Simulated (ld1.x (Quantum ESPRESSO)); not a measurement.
**Pseudopotential generation for Tb: PAW, PBE**

Aim: build the potential from the settings below, then test how well it stands in for the atom: other configurations, scattering, ghost states and the plane-wave cutoff that it needs.

Method: ld1.x (Quantum ESPRESSO) 7.5, PBE, scalar-relativistic.

**1. The design**

Typed settings, in words:

```
element                 : terbium (Tb, Z = 65)
type                    : PAW
frozen core             : [Kr] 4d10
valence charge          : 19
reference configuration : 4f9 5s2 5p6 5d0 6s0 6p0 (charge +2)
partial waves           : 5s (bound): rcut 1.70, rcutus 1.95 bohr; 6s (bound, empty): rcut 1.70, rcutus 1.95 bohr; 5p (bound): rcut 2.30, rcutus 3.15 bohr; 6p (bound, empty): rcut 2.30, rcutus 3.15 bohr; 5d (bound, empty): rcut 3.15, rcutus 3.85 bohr; 5d channel at 3.95 Ry: rcut 3.15, rcutus 3.85 bohr; 4f (bound): rcut 1.10, rcutus 1.50 bohr; 4f channel at 0.35 Ry: rcut 1.10, rcutus 1.50 bohr
local potential         : all-electron potential smoothed inside 1.30 bohr (lloc = -1)
core correction         : Bessel-smoothed model core, default radius (core density twice the valence density)
augmentation charge     : BESSEL, radius 1.20 bohr
```

The outer shells as boxes (Hund's rule for the drawing; the calculation is spin-unpolarised):

```
[Kr] core
4d [↑↓][↑↓][↑↓][↑↓][↑↓]
4f [↑↓][↑↓][↑ ][↑ ][↑ ][↑ ][↑ ]
5s [↑↓]
5p [↑↓][↑↓][↑↓]
5d [  ][  ][  ][  ][  ]
6s [  ]
6p [  ][  ][  ]
```

An earlier all-electron run gives the scale for the radii.

All-electron outer shells of the reference configuration (PBE, scalar-relativistic, ld1.x):

```
shell  level (eV)  outermost node (bohr)  outermost maximum (bohr)
   4p     -294.13                   0.28                      0.53
   4d     -160.70                   0.26                      0.55
   5s      -61.42                   0.64                      1.18
   5p      -38.69                   0.69                      1.35
   4f      -16.82                      –                      0.56
   6s      -14.33                   1.58                      3.08
   5d      -13.59                   0.78                      1.94
   6p      -10.06                   1.88                      3.76
```

**2. Generating the potential**

Tb.in reads:

```
 &input
   title='Tb', zed=65., rel=1, dft='PBE', iswitch=3,
   config='[Xe] 4f9 5d0 6s0 6p0',
   nld=4, rlderiv=4.20, eminld=-7.0, emaxld=5.0, deld=0.02
 /
 &inputp
   pseudotype=3, lpaw=.true., tm=.true., lloc=-1, rcloc=1.30,
   nlcc=.true., new_core_ps=.true.,
   which_augfun='BESSEL', rmatch_augfun=1.20,
   file_pseudopw='Tb.UPF', file_wfcaegen='ae.wfc', file_wfcncgen='nc.wfc', file_beta='beta', file_chi='chi', file_wfcusgen='us.wfc'
 /
8
5S  1  0   2.00   0.00  1.70  1.95  0.0
6S  2  0   0.00   0.00  1.70  1.95  0.0
5P  2  1   6.00   0.00  2.30  3.15  0.0
6P  3  1   0.00   0.00  2.30  3.15  0.0
5D  3  2   0.00   0.00  3.15  3.85  0.0
5D  3  2   0.00   3.95  3.15  3.85  0.0
4F  4  3   9.00   0.00  1.10  1.50  0.0
4F  4  3   0.00   0.35  1.10  1.50  0.0
 &test
   configts(1)='4f9 5s2 5p6 5d0 6s0 6p0'
 /
```

Launch:

```sh
$ ld1.x < Tb.in > Tb.out
```

What the program wrote to Tb.out (without the banner and most projector matrices):

```text
     Program LD1 v.7.5
     --------------------------- All-electron run ----------------------------

     Tb
     scalar relativistic calculation

     atomic number is 65.00
     dft =PBE   lsd =0 sic =0 latt =0  beta=0.20 tr2=1.0E-14
     Exchange-correlation= PBE
                           (   1   4   3   4   0   0   0)
     mesh =1263 r(mesh) =  99.54529 a.u. xmin = -7.00 dx = 0.01250
     1 Ry =  13.60569312 eV, c = 137.03599908

     n l     nl                  e(Ry)          e(Ha)          e(eV)
     1 0     1S 1( 2.00)     -3812.8265     -1906.4133    -51876.1475
     2 0     2S 1( 2.00)      -632.8856      -316.4428     -8610.8476
     2 1     2P 1( 6.00)      -562.4439      -281.2219     -7652.4391
     3 0     3S 1( 2.00)      -141.1531       -70.5766     -1920.4860
     3 1     3P 1( 6.00)      -119.4333       -59.7167     -1624.9734
     4 0     4S 1( 2.00)       -28.7661       -14.3830      -391.3821
     4 1     4P 1( 6.00)       -21.6179       -10.8089      -294.1259
     3 2     3D 1(10.00)       -91.1530       -45.5765     -1240.1999
     5 0     5S 1( 2.00)        -4.5144        -2.2572       -61.4211
     5 1     5P 1( 6.00)        -2.8437        -1.4219       -38.6911
     4 2     4D 1(10.00)       -11.8110        -5.9055      -160.6971
     4 3     4F 1( 9.00)        -1.2365        -0.6183       -16.8238
     5 2     5D 1( 0.00)        -0.9987        -0.4993       -13.5878
     6 0     6S 1( 0.00)        -1.0534        -0.5267       -14.3328
     6 1     6P 1( 0.00)        -0.7392        -0.3696       -10.0568

     final scf error:  8.0E-15 reached in  31 iterations

     Etot =  -23416.590081 Ry,  -11708.295041 Ha, -318598.938634 eV

     Ekin =   25205.626224 Ry,   12602.813112 Ha,  342940.015373 eV
     Encl =  -57165.593627 Ry,  -28582.796813 Ha, -777777.524077 eV
     Eh   =    9054.550742 Ry,    4527.275371 Ha,  123193.438756 eV
     Exc  =    -511.173420 Ry,    -255.586710 Ha,   -6954.868686 eV

     normalization and overlap integrals

     s(1S/1S) =  1.000000  <r> =   0.0215  <r2> =    0.0006  r(max) =   0.0136
     s(2S/2S) =  1.000000  <r> =   0.0915  <r2> =    0.0099  r(max) =   0.0772
     s(2P/2P) =  1.000000  <r> =   0.0809  <r2> =    0.0080  r(max) =   0.0632
     s(3S/3S) =  1.000000  <r> =   0.2393  <r2> =    0.0655  r(max) =   0.2205
     s(3P/3P) =  1.000000  <r> =   0.2381  <r2> =    0.0657  r(max) =   0.2150
     s(4S/4S) =  1.000000  <r> =   0.5415  <r2> =    0.3309  r(max) =   0.5031
     s(4P/4P) =  1.000000  <r> =   0.5737  <r2> =    0.3744  r(max) =   0.5289
     s(3D/3D) =  1.000000  <r> =   0.2165  <r2> =    0.0551  r(max) =   0.1761
     s(5S/5S) =  1.000000  <r> =   1.3251  <r2> =    1.9764  r(max) =   1.1772
     s(5P/5P) =  1.000000  <r> =   1.5607  <r2> =    2.7670  r(max) =   1.3507
     s(4D/4D) =  1.000000  <r> =   0.6239  <r2> =    0.4520  r(max) =   0.5491
     s(4F/4F) =  1.000000  <r> =   0.8936  <r2> =    1.0849  r(max) =   0.5561
     s(5D/5D) =  1.000000  <r> =   2.4851  <r2> =    7.2370  r(max) =   1.9408
     s(6S/6S) =  1.000000  <r> =   3.4242  <r2> =   13.0916  r(max) =   3.0821
     s(6P/6P) =  1.000000  <r> =   4.2003  <r2> =   19.7517  r(max) =   3.7645

     ------------------------ End of All-electron run ------------------------

     --------------------- Generating PAW atomic setup --------------------

      Generating local potential from pseudized AE potential:
      Matching radius rcloc =   1.3000

      Local pseudo, rcloc= 1.285 Estimated cut-off energy=    14.69 Ry

      Computing core charge for nlcc:

       r > 0.79 : true rho core
      Core charge pseudized with two Bessel functions
      Integrated core pseudo-charge :  26.69
      Wfc-us  5S rcutus= 1.965  Estimated cut-off energy=    13.96 Ry
      Wfc-us  6S rcutus= 1.965  Estimated cut-off energy=    27.63 Ry
      Wfc-us  5P rcutus= 3.160  Estimated cut-off energy=     8.94 Ry
      Wfc-us  6P rcutus= 3.160  Estimated cut-off energy=     7.02 Ry
      Wfc-us  5D rcutus= 3.860  Estimated cut-off energy=     8.03 Ry
      Wfc-us  5D rcutus= 3.860  Estimated cut-off energy=     7.29 Ry
      Wfc-us  4F rcutus= 1.493  Estimated cut-off energy=    71.44 Ry
      Wfc-us  4F rcutus= 1.493  Estimated cut-off energy=   119.02 Ry

     Required augmentation: BESSEL   radius:    1.200000
     Suggested rho cutoff for augmentation: 106.12 Ry

     Estimated PAW energy = -727.187019 Ryd

     The PAW screened D coefficients
    16.36407     7.62877     0.00000     0.00000     0.00000     0.00000
     0.00000     0.00000
     7.62877     3.56600     0.00000     0.00000     0.00000     0.00000
     0.00000     0.00000
     0.00000     0.00000    -1.28800    -0.53317     0.00000     0.00000
     0.00000     0.00000
     0.00000     0.00000    -0.53317     0.09866     0.00000     0.00000
     0.00000     0.00000
     0.00000     0.00000     0.00000     0.00000    -0.42332    -0.48746
     0.00000     0.00000
     0.00000     0.00000     0.00000     0.00000    -0.48746     1.05085
     0.00000     0.00000
     0.00000     0.00000     0.00000     0.00000     0.00000     0.00000
    -2.14740    -1.44529
     0.00000     0.00000     0.00000     0.00000     0.00000     0.00000
    -1.44529    -3.16023

     The PAW descreened D coefficients (US)
    -0.77643    -0.49897     0.00000     0.00000     0.00000     0.00000
     0.00000     0.00000
    -0.49897    -0.33961     0.00000     0.00000     0.00000     0.00000
     0.00000     0.00000
     0.00000     0.00000    18.23165     7.38989     0.00000     0.00000
     0.00000     0.00000
     0.00000     0.00000     7.38989     1.11364     0.00000     0.00000
     0.00000     0.00000
     0.00000     0.00000     0.00000     0.00000    13.56851    13.93185
     0.00000     0.00000
     0.00000     0.00000     0.00000     0.00000    13.93185   -18.57758
     0.00000     0.00000
     0.00000     0.00000     0.00000     0.00000     0.00000     0.00000
    14.38198     5.14210
     0.00000     0.00000     0.00000     0.00000     0.00000     0.00000
     5.14210    -2.44785

     ------------------- End of pseudopotential generation -------------------

     [... the all-electron block is printed once more ...]


     Computing logarithmic derivative in   4.18657
     Computing logarithmic derivative in   4.18657
     Computing the partial wave expansion
     R is outside the sphere for l=    0 j= 0.00
     R is outside the sphere for l=    0 j= 0.00
     R is outside the sphere for l=    1 j= 0.00
     R is outside the sphere for l=    1 j= 0.00
     R is outside the sphere for l=    2 j= 0.00
     R is outside the sphere for l=    2 j= 0.00
     R is outside the sphere for l=    3 j= 0.00
     R is outside the sphere for l=    3 j= 0.00

     ---------------------- Testing the pseudopotential ----------------------

     Tb
     scalar relativistic calculation

     atomic number is 65.00   valence charge is 19.00
     dft = SLA  PW   PBX  PBC   lsd =0 sic =0 latt =0  beta=0.20 tr2=1.0E-14
     mesh =1263 r(mesh) =  99.54529 xmin = -7.00 dx = 0.01250

     n l     nl             e AE (Ry)        e PS (Ry)    De AE-PS (Ry)
     4 3     4F   1( 9.00)       -1.23653       -1.23653        0.00000
     1 0     5S   1( 2.00)       -4.51437       -4.51437        0.00000
     2 1     5P   1( 6.00)       -2.84375       -2.84375        0.00000
     3 2     5D   1( 0.00)       -0.99868       -0.99869        0.00000
     2 0     6S   1( 0.00)       -1.05344       -1.05344       -0.00000
     3 1     6P   1( 0.00)       -0.73916       -0.73917        0.00001

     eps = 4.6E-16  iter =  6

     Etot =  -23416.590081 Ry,  -11708.295041 Ha, -318598.938634 eV
     Etotps =  -727.187017 Ry,    -363.593509 Ha,   -9893.883399 eV

     Ekin =     491.815621 Ry,     245.907811 Ha,    6691.492417 eV
     Encl =    -934.079820 Ry,    -467.039910 Ha,  -12708.803380 eV
     Ehrt =     226.250594 Ry,     113.125297 Ha,    3078.296145 eV
     Ecxc =    -511.173412 Ry,    -255.586706 Ha,   -6954.868583 eV
     (Ecc =    -101.644983 Ry,     -50.822491 Ha,   -1382.950441 eV)

     ---------------------- End of pseudopotential test ----------------------
```

Run time: 1.6 s. Hardware: 1 thread of Neoverse-V1, shared host. This counts the later configuration tests of the new file too.

Partial waves on a coarse radial grid (AE all-electron, PS pseudo):

| r (bohr) | 6s AE | 6s PS |
| --- | --- | --- |
| 0.192 | -0.1307 | -0.2298 |
| 0.385 | 0.1844 | -0.4155 |
| 0.578 | 0.0674 | -0.5229 |
| 0.770 | -0.1889 | -0.5400 |
| 0.962 | -0.3153 | -0.4761 |
| 1.155 | -0.2968 | -0.3530 |
| 1.348 | -0.1861 | -0.1980 |
| 1.540 | -0.0351 | -0.0345 |
| 1.732 | 0.1225 | 0.1234 |
| 1.925 | 0.2677 | 0.2677 |
| 2.118 | 0.3900 | 0.3900 |
| 2.310 | 0.4856 | 0.4856 |
| 2.502 | 0.5555 | 0.5555 |
| 2.695 | 0.6024 | 0.6024 |
| 2.888 | 0.6286 | 0.6286 |
| 3.080 | 0.6373 | 0.6373 |
| 3.272 | 0.6317 | 0.6317 |
| 3.465 | 0.6146 | 0.6146 |
| 3.658 | 0.5888 | 0.5888 |
| 3.850 | 0.5569 | 0.5569 |
| 4.043 | 0.5208 | 0.5208 |
| 4.235 | 0.4825 | 0.4825 |
| 4.428 | 0.4433 | 0.4433 |
| 4.620 | 0.4044 | 0.4044 |
| 4.812 | 0.3667 | 0.3667 |
| 5.005 | 0.3305 | 0.3305 |

**3. Configuration tests**

Tb.test.in reads:

```
 &input
   title='Tb', zed=65., rel=1, dft='PBE', iswitch=2,
   config='[Xe] 4f9 5d0 6s0 6p0'
 /
 &test
   file_pseudo='Tb.UPF', nconf=8,
   configts(1)='4f9 5s2 5p6 5d0 6s0 6p0',
   configts(2)='4f9 5s2 5p6 5d0 6s2 6p0',
   configts(3)='4f9 5s2 5p6 5d0 6s1 6p0',
   configts(4)='4f8 5s2 5p6 5d0 6s0 6p0',
   configts(5)='4f9 5s2 5p6 5d0 6s1 6p1',
   configts(6)='4f9 5s2 5p6 5d0.5 6s1.5 6p0',
   configts(7)='4f9 5s2 5p6 5d1 6s1 6p0',
   configts(8)='4f8 5s2 5p6 5d0 6s2 6p0'
 /
```

Launch:

```sh
$ ld1.x < Tb.test.in > Tb.test.out
```

Tb.test.out, the pseudopotential blocks:

```text
     ---------------------- Testing the pseudopotential ----------------------

     Tb
     scalar relativistic calculation

     atomic number is 65.00   valence charge is 19.00
     dft =SLA  PW   PBX  PBC   lsd =0 sic =0 latt =0  beta=0.20 tr2=1.0E-14
     mesh =1263 r(mesh) =  99.54529 xmin = -7.00 dx = 0.01250

     n l     nl             e AE (Ry)        e PS (Ry)    De AE-PS (Ry)
     4 3     4F   1( 9.00)       -1.23653       -1.23653        0.00000
     1 0     5S   1( 2.00)       -4.51437       -4.51437        0.00000
     2 1     5P   1( 6.00)       -2.84375       -2.84375        0.00000
     3 2     5D   1( 0.00)       -0.99868       -0.99869        0.00000
     2 0     6S   1( 0.00)       -1.05344       -1.05344       -0.00000
     3 1     6P   1( 0.00)       -0.73916       -0.73917        0.00001

     eps = 4.7E-16  iter =  6

     Etot =  -23416.590081 Ry,  -11708.295041 Ha, -318598.938634 eV
     Etotps =  -727.187017 Ry,    -363.593509 Ha,   -9893.883399 eV

     Ekin =     491.815621 Ry,     245.907811 Ha,    6691.492418 eV
     Encl =    -934.079820 Ry,    -467.039910 Ha,  -12708.803380 eV
     Ehrt =     226.250594 Ry,     113.125297 Ha,    3078.296145 eV
     Ecxc =    -511.173412 Ry,    -255.586706 Ha,   -6954.868583 eV
     (Ecc =    -101.644983 Ry,     -50.822491 Ha,   -1382.950441 eV)

     ---------------------- End of pseudopotential test ----------------------
```

7 tests gave no usable energy difference (4f9 5s2 5p6 5d0 6s2 6p0; 4f9 5s2 5p6 5d0 6s1 6p0; 4f8 5s2 5p6 5d0 6s0 6p0; 4f9 5s2 5p6 5d0 6s1 6p1; others); the test run stopped with "negative norm?".

**4. Logarithmic derivatives**

Taken from the files of the generation run. The phase is arctan(r·u′/u) with u = r·R, unwrapped, with energies in Ry. A pole is an energy at which the radial function vanishes at the test radius. The pseudo phase is shifted by a multiple of π to meet the all-electron one at the reference energy. Levels narrower than the energy grid can be missing from the poles. Left out: s, where the overlap operator is not positive , so their phases aren't trusted. The last column is the largest difference on the grid between −1 and +1 Ry.

| channel | radius (bohr) | reference (Ry) | poles AE | poles PS | window around the reference with phases within 0.05 rad (Ry) | largest difference near zero (rad) |
| --- | --- | --- | --- | --- | --- | --- |
| p | 4.19 | -0.74 | -2.83, 0.12, 3.69 | -2.83, 0.07, 1.40, 4.70 | below 0.5 | 0.276 |
| d | 4.19 | -1.00 | -0.87, 1.45 | -0.91, 0.37, 4.80 | -1.0 to -0.9 | 2.475 |
| f | 4.19 | -1.24 | -1.23, 0.80, 3.54 | -1.23, 0.80, 3.54 | the whole range | 0.000 |

Phases (rad) along the scan:

| E (Ry) | d AE | d PS | p AE | p PS |
| --- | --- | --- | --- | --- |
| -7.00 | 1.475 | 1.475 | 1.473 | 1.473 |
| -6.48 | 1.471 | 1.470 | 1.468 | 1.468 |
| -5.96 | 1.466 | 1.465 | 1.463 | 1.463 |
| -5.44 | 1.460 | 1.459 | 1.457 | 1.457 |
| -4.92 | 1.453 | 1.452 | 1.449 | 1.449 |
| -4.40 | 1.445 | 1.443 | 1.440 | 1.440 |
| -3.88 | 1.435 | 1.432 | 1.428 | 1.428 |
| -3.36 | 1.421 | 1.417 | 1.411 | 1.410 |
| -2.84 | 1.403 | 1.396 | -1.534 | -1.534 |
| -2.32 | 1.374 | 1.361 | -1.778 | -1.778 |
| -1.80 | 1.320 | 1.290 | -1.843 | -1.843 |
| -1.28 | 1.099 | 0.973 | -2.019 | -2.020 |
| -0.76 | -1.681 | -1.964 | -3.515 | -3.515 |
| -0.24 | -2.023 | -4.498 | -4.585 | -4.590 |
| 0.28 | -3.854 | -4.697 | -4.751 | -4.773 |
| 0.80 | -4.552 | -4.771 | -4.866 | -5.142 |
| 1.32 | -4.691 | -4.829 | -5.108 | -7.820 |
| 1.84 | -4.772 | -4.901 | -6.937 | -7.989 |
| 2.36 | -4.868 | -5.047 | -7.645 | -8.329 |
| 2.88 | -5.152 | -5.708 | -7.771 | -10.475 |
| 3.40 | -7.251 | -7.383 | -7.830 | -10.838 |
| 3.92 | -7.686 | -7.686 | -7.872 | -10.928 |
| 4.44 | -7.782 | -7.794 | -7.913 | -10.977 |
| 4.96 | -7.831 | -7.885 | -7.969 | -11.014 |

**5. Cutoff and ghost test in a Bessel basis**

A separate test, outside the generator: the pseudo-atom's Hamiltonian at the reference potential is diagonalised in spherical Bessel functions j_l(qr) that vanish at 20 bohr, with q² up to the cutoff.

No cutoffs are read. The overlap operator is not positive in s (lowest eigenvalue -0.163), so the test is not defined there. The ghost test is not conclusive.

**6. Summary of results**

```
                                                quantity                        value
                                                 cutoffs               not determined
                                            bound ghosts               not determined
                                     configuration tests  no usable energy difference
largest phase difference near zero energy, channels read                    2.475 rad
         lowest eigenvalue of the overlap (Bessel basis)                   -0.163 (s)
```

The overlap operator is not positive definite in s, so a plane-wave run would break down once the basis is large enough. The test run broke off, so later configurations gave nothing; no test gave an energy difference. No cutoffs are read. Ghosts could not be judged. Near zero energy the largest phase difference among the channels read is 2.48 rad, in the d channel. The pseudo curves have poles with no partner nearby in the atom's: p at 1.40 Ry, d at 0.37 Ry. At positive energy that is a spurious or a displaced resonance.
